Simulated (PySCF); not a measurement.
**GeP: changing the method**

Aim: see what other levels and later steps give for GeP.

Program: PySCF 2.14.0. Level of theory: each script names its method and basis. These are calculated values, not measurements.

### 1 The system as given

GeP: 2 atoms, charge 0, spin multiplicity 2.

Bond lengths: Ge1–P2 2.002 Å.

### 2 The base run

The input, input.py:

```python
from pyscf import gto, scf

mol = gto.M(
    atom='Ge 0 0 0; P 0 0 2.002',
    basis='cc-pvdz-dk',
    charge=0,
    spin=1,
    verbose=4,
)
mf = scf.UHF(mol)
mf = mf.sfx2c1e()
mf.kernel()
mf.stability(internal=True, external=True)
mf.dip_moment()
print('orbital energies (hartree):', [e[max(0, n-3):n+3].round(4) for e, n in zip(mf.mo_energy, mol.nelec)])
```

Started as:

```console
$ OMP_NUM_THREADS=1 python input.py
```

The log of the run:

```text
PySCF version 2.14.0

[INPUT] verbose = 4
[INPUT] num. atoms = 2
[INPUT] num. electrons = 47
[INPUT] charge = 0
[INPUT] spin (= nelec alpha-beta = 2S) = 1
[INPUT] symmetry False subgroup None
[INPUT] Mole.unit = angstrom
[INPUT] Symbol           X                Y                Z      unit          X                Y                Z       unit  Magmom
[INPUT]  1 Ge     0.000000000000   0.000000000000   0.000000000000 AA    0.000000000000   0.000000000000   0.000000000000 Bohr   0.0
[INPUT]  2 P      0.000000000000   0.000000000000   2.002000000000 AA    0.000000000000   0.000000000000   3.783231701379 Bohr   0.0

nuclear repulsion = 126.875654965834
number of shells = 11
number of NR pGTOs = 118
number of NR cGTOs = 45
basis = cc-pvdz-dk
ecp = {}

******** <class 'pyscf.x2c.sfx2c1e.sfX2C1eUHF'> ********
method = sfX2C1eUHF
initial guess = minao
damping factor = 0
level_shift factor = 0
DIIS = <class 'pyscf.scf.diis.CDIIS'>
diis_start_cycle = 1
diis_space = 8
diis_damp = 0
SCF conv_tol = 1e-09
SCF conv_tol_grad = None
SCF max_cycles = 50
direct_scf = True
direct_scf_tol = 1e-13
number electrons alpha = 24  beta = 23

******** <class 'pyscf.x2c.sfx2c1e.SpinFreeX2CHelper'> ********
approx = 1e
xuncontract = 1
Set gradient conv threshold to 3.16228e-05
init E= -2438.58510413337
[... the frontier-level lines of each cycle are left out ...]

cycle= 1 E= -2438.45603775401  delta_E= 0.129  |g|= 0.203  |ddm|= 0.988
cycle= 2 E= -2438.46850528222  delta_E= -0.0125  |g|= 0.194  |ddm|= 0.452
cycle= 3 E= -2438.49946331971  delta_E= -0.031  |g|= 0.0268  |ddm|= 0.209
cycle= 4 E= -2438.50063157132  delta_E= -0.00117  |g|= 0.00689  |ddm|= 0.0556
cycle= 5 E= -2438.50070289711  delta_E= -7.13e-05  |g|= 0.00209  |ddm|= 0.0133
cycle= 6 E= -2438.5007155764  delta_E= -1.27e-05  |g|= 0.00132  |ddm|= 0.00471
cycle= 7 E= -2438.50072577167  delta_E= -1.02e-05  |g|= 0.00128  |ddm|= 0.00394
cycle= 8 E= -2438.50073004336  delta_E= -4.27e-06  |g|= 0.0013  |ddm|= 0.0016
cycle= 9 E= -2438.50070620267  delta_E= 2.38e-05  |g|= 0.00113  |ddm|= 0.0098
cycle= 10 E= -2438.50067643733  delta_E= 2.98e-05  |g|= 0.00061  |ddm|= 0.0211
cycle= 11 E= -2438.50067018208  delta_E= 6.26e-06  |g|= 0.000152  |ddm|= 0.0145
cycle= 12 E= -2438.50067007553  delta_E= 1.07e-07  |g|= 4.29e-05  |ddm|= 0.00254
cycle= 13 E= -2438.5006700791  delta_E= -3.57e-09  |g|= 1.81e-05  |ddm|= 0.000218
cycle= 14 E= -2438.50067007996  delta_E= -8.62e-10  |g|= 7.6e-06  |ddm|= 5.93e-05
Extra cycle  E= -2438.50067008004  delta_E= -7.64e-11  |g|= 4.49e-06  |ddm|= 1.56e-05
converged SCF energy = -2438.50067008004  <S^2> = 0.78040935  2S+1 = 2.0301816
uhf_internal: lowest eigs of H = [-0.04676325 -0.04028345 -0.0402607 ]
<class 'pyscf.x2c.sfx2c1e.sfX2C1eUHF'> wavefunction has an internal instability
uhf_real2complex: lowest eigs of H = [-0.00166553 -0.00165803  0.06197106]
<class 'pyscf.x2c.sfx2c1e.sfX2C1eUHF'> wavefunction has an real -> complex instability
uhf_external: lowest eigs of H = [-0.02997988 -0.02995154 -0.0230825 ]
<class 'pyscf.x2c.sfx2c1e.sfX2C1eUHF'> wavefunction has an UHF/UKS -> GHF/GKS instability
Dipole moment(X, Y, Z, Debye): -0.00000,  0.00000, -1.86296
orbital energies (hartree): [array([-0.3942, -0.3246, -0.3246,  0.0378,  0.0378,  0.1733]), array([-0.4809, -0.3214, -0.3214, -0.042 ,  0.0519,  0.0519])]
```

Wall time 1.4 s (1 thread of AMD EPYC 9R14, shared host); peak memory 0.13 GiB.

Base result: E(SCF) = -2438.500670 Eh, 14 cycles, ⟨S²⟩ = 0.780, μ = 1.86 D, internal unstable; real -> complex unstable; UHF/UKS -> GHF/GKS unstable.

The bond length is a typed value, not an optimised one. A lower solution of the same kind exists, so this energy is an upper bound.

### 3 MP2

Run 1 changes step after the SCF: stability → mp2; frozen orbitals: none → 14.

input.py, as its differences from that of step 2:

```diff
@@ -1,2 +1,2 @@
-from pyscf import gto, scf
+from pyscf import gto, scf, mp
 
@@ -12,3 +12,3 @@
 mf.kernel()
-mf.stability(internal=True, external=True)
+mp.MP2(mf, frozen=14).kernel()
 mf.dip_moment()
```

Started as:

```console
$ OMP_NUM_THREADS=1 python input.py
```

The log of the run:

```text
PySCF version 2.14.0

[INPUT] verbose = 4
[INPUT] num. atoms = 2
[INPUT] num. electrons = 47
[INPUT] charge = 0
[INPUT] spin (= nelec alpha-beta = 2S) = 1
[INPUT] symmetry False subgroup None
[INPUT] Mole.unit = angstrom
[INPUT] Symbol           X                Y                Z      unit          X                Y                Z       unit  Magmom
[INPUT]  1 Ge     0.000000000000   0.000000000000   0.000000000000 AA    0.000000000000   0.000000000000   0.000000000000 Bohr   0.0
[INPUT]  2 P      0.000000000000   0.000000000000   2.002000000000 AA    0.000000000000   0.000000000000   3.783231701379 Bohr   0.0

nuclear repulsion = 126.875654965834
number of shells = 11
number of NR pGTOs = 118
number of NR cGTOs = 45
basis = cc-pvdz-dk
ecp = {}

******** <class 'pyscf.x2c.sfx2c1e.sfX2C1eUHF'> ********
method = sfX2C1eUHF
initial guess = minao
damping factor = 0
level_shift factor = 0
DIIS = <class 'pyscf.scf.diis.CDIIS'>
diis_start_cycle = 1
diis_space = 8
diis_damp = 0
SCF conv_tol = 1e-09
SCF conv_tol_grad = None
SCF max_cycles = 50
direct_scf = True
direct_scf_tol = 1e-13
number electrons alpha = 24  beta = 23

******** <class 'pyscf.x2c.sfx2c1e.SpinFreeX2CHelper'> ********
approx = 1e
xuncontract = 1
Set gradient conv threshold to 3.16228e-05
init E= -2438.58510413337
[... the frontier-level lines of each cycle are left out ...]

cycle= 1 E= -2438.45603775401  delta_E= 0.129  |g|= 0.203  |ddm|= 0.988
cycle= 2 E= -2438.46850528222  delta_E= -0.0125  |g|= 0.194  |ddm|= 0.452
cycle= 3 E= -2438.49946331971  delta_E= -0.031  |g|= 0.0268  |ddm|= 0.209
cycle= 4 E= -2438.50063157132  delta_E= -0.00117  |g|= 0.00689  |ddm|= 0.0556
cycle= 5 E= -2438.50070289711  delta_E= -7.13e-05  |g|= 0.00209  |ddm|= 0.0133
cycle= 6 E= -2438.5007155764  delta_E= -1.27e-05  |g|= 0.00132  |ddm|= 0.00471
cycle= 7 E= -2438.50072577167  delta_E= -1.02e-05  |g|= 0.00128  |ddm|= 0.00394
cycle= 8 E= -2438.50073004336  delta_E= -4.27e-06  |g|= 0.0013  |ddm|= 0.0016
cycle= 9 E= -2438.50070620267  delta_E= 2.38e-05  |g|= 0.00113  |ddm|= 0.0098
cycle= 10 E= -2438.50067643733  delta_E= 2.98e-05  |g|= 0.00061  |ddm|= 0.0211
cycle= 11 E= -2438.50067018208  delta_E= 6.26e-06  |g|= 0.000152  |ddm|= 0.0145
cycle= 12 E= -2438.50067007553  delta_E= 1.07e-07  |g|= 4.29e-05  |ddm|= 0.00254
cycle= 13 E= -2438.5006700791  delta_E= -3.57e-09  |g|= 1.81e-05  |ddm|= 0.000218
cycle= 14 E= -2438.50067007996  delta_E= -8.62e-10  |g|= 7.6e-06  |ddm|= 5.93e-05
Extra cycle  E= -2438.50067008004  delta_E= -7.64e-11  |g|= 4.49e-06  |ddm|= 1.56e-05
converged SCF energy = -2438.50067008004  <S^2> = 0.78040935  2S+1 = 2.0301816

******** <class 'pyscf.mp.ump2.UMP2'> ********
nocc = (np.int64(10), np.int64(9)), nmo = (31, 31)
frozen orbitals 14
E(UMP2) = -2438.70455848538  E_corr = -0.203888405339363
E(SCS-UMP2) = -2438.69724212502  E_corr = -0.196572044982935
E_corr(same-spin) = -0.0554931247203467
E_corr(oppo-spin) = -0.148395280619016
Dipole moment(X, Y, Z, Debye): -0.00000,  0.00000, -1.86296
orbital energies (hartree): [array([-0.3942, -0.3246, -0.3246,  0.0378,  0.0378,  0.1733]), array([-0.4809, -0.3214, -0.3214, -0.042 ,  0.0519,  0.0519])]
```

It took 0.91 s on 1 thread of AMD EPYC 9R14, shared host.

Result: E(SCF) = -2438.500670 Eh (no change), 14 cycles, E(MP2) − E(SCF) = -0.20389 Eh, ⟨S²⟩ = 0.780, μ = 1.86 D (of the SCF density).

### 4 SCF alone

Run 2 changes step after the SCF: stability → none.

input.py, as its differences from that of step 2:

```diff
@@ -12,3 +12,2 @@
 mf.kernel()
-mf.stability(internal=True, external=True)
 mf.dip_moment()
```

Started as:

```console
$ OMP_NUM_THREADS=1 python input.py
```

The log of the run:

```text
PySCF version 2.14.0

[INPUT] verbose = 4
[INPUT] num. atoms = 2
[INPUT] num. electrons = 47
[INPUT] charge = 0
[INPUT] spin (= nelec alpha-beta = 2S) = 1
[INPUT] symmetry False subgroup None
[INPUT] Mole.unit = angstrom
[INPUT] Symbol           X                Y                Z      unit          X                Y                Z       unit  Magmom
[INPUT]  1 Ge     0.000000000000   0.000000000000   0.000000000000 AA    0.000000000000   0.000000000000   0.000000000000 Bohr   0.0
[INPUT]  2 P      0.000000000000   0.000000000000   2.002000000000 AA    0.000000000000   0.000000000000   3.783231701379 Bohr   0.0

nuclear repulsion = 126.875654965834
number of shells = 11
number of NR pGTOs = 118
number of NR cGTOs = 45
basis = cc-pvdz-dk
ecp = {}

******** <class 'pyscf.x2c.sfx2c1e.sfX2C1eUHF'> ********
method = sfX2C1eUHF
initial guess = minao
damping factor = 0
level_shift factor = 0
DIIS = <class 'pyscf.scf.diis.CDIIS'>
diis_start_cycle = 1
diis_space = 8
diis_damp = 0
SCF conv_tol = 1e-09
SCF conv_tol_grad = None
SCF max_cycles = 50
direct_scf = True
direct_scf_tol = 1e-13
number electrons alpha = 24  beta = 23

******** <class 'pyscf.x2c.sfx2c1e.SpinFreeX2CHelper'> ********
approx = 1e
xuncontract = 1
Set gradient conv threshold to 3.16228e-05
init E= -2438.58510413337
[... the frontier-level lines of each cycle are left out ...]

cycle= 1 E= -2438.45603775401  delta_E= 0.129  |g|= 0.203  |ddm|= 0.988
cycle= 2 E= -2438.46850528222  delta_E= -0.0125  |g|= 0.194  |ddm|= 0.452
cycle= 3 E= -2438.49946331971  delta_E= -0.031  |g|= 0.0268  |ddm|= 0.209
cycle= 4 E= -2438.50063157132  delta_E= -0.00117  |g|= 0.00689  |ddm|= 0.0556
cycle= 5 E= -2438.50070289711  delta_E= -7.13e-05  |g|= 0.00209  |ddm|= 0.0133
cycle= 6 E= -2438.5007155764  delta_E= -1.27e-05  |g|= 0.00132  |ddm|= 0.00471
cycle= 7 E= -2438.50072577167  delta_E= -1.02e-05  |g|= 0.00128  |ddm|= 0.00394
cycle= 8 E= -2438.50073004336  delta_E= -4.27e-06  |g|= 0.0013  |ddm|= 0.0016
cycle= 9 E= -2438.50070620267  delta_E= 2.38e-05  |g|= 0.00113  |ddm|= 0.0098
cycle= 10 E= -2438.50067643733  delta_E= 2.98e-05  |g|= 0.00061  |ddm|= 0.0211
cycle= 11 E= -2438.50067018208  delta_E= 6.26e-06  |g|= 0.000152  |ddm|= 0.0145
cycle= 12 E= -2438.50067007553  delta_E= 1.07e-07  |g|= 4.29e-05  |ddm|= 0.00254
cycle= 13 E= -2438.5006700791  delta_E= -3.57e-09  |g|= 1.81e-05  |ddm|= 0.000218
cycle= 14 E= -2438.50067007996  delta_E= -8.62e-10  |g|= 7.6e-06  |ddm|= 5.93e-05
Extra cycle  E= -2438.50067008004  delta_E= -7.64e-11  |g|= 4.49e-06  |ddm|= 1.56e-05
converged SCF energy = -2438.50067008004  <S^2> = 0.78040935  2S+1 = 2.0301816
Dipole moment(X, Y, Z, Debye): -0.00000,  0.00000, -1.86296
orbital energies (hartree): [array([-0.3942, -0.3246, -0.3246,  0.0378,  0.0378,  0.1733]), array([-0.4809, -0.3214, -0.3214, -0.042 ,  0.0519,  0.0519])]
```

Wall time 0.79 s (1 thread of AMD EPYC 9R14, shared host).

Result: E(SCF) = -2438.500670 Eh (no change), 14 cycles, ⟨S²⟩ = 0.780, μ = 1.86 D.

[end of part 1 of 2]
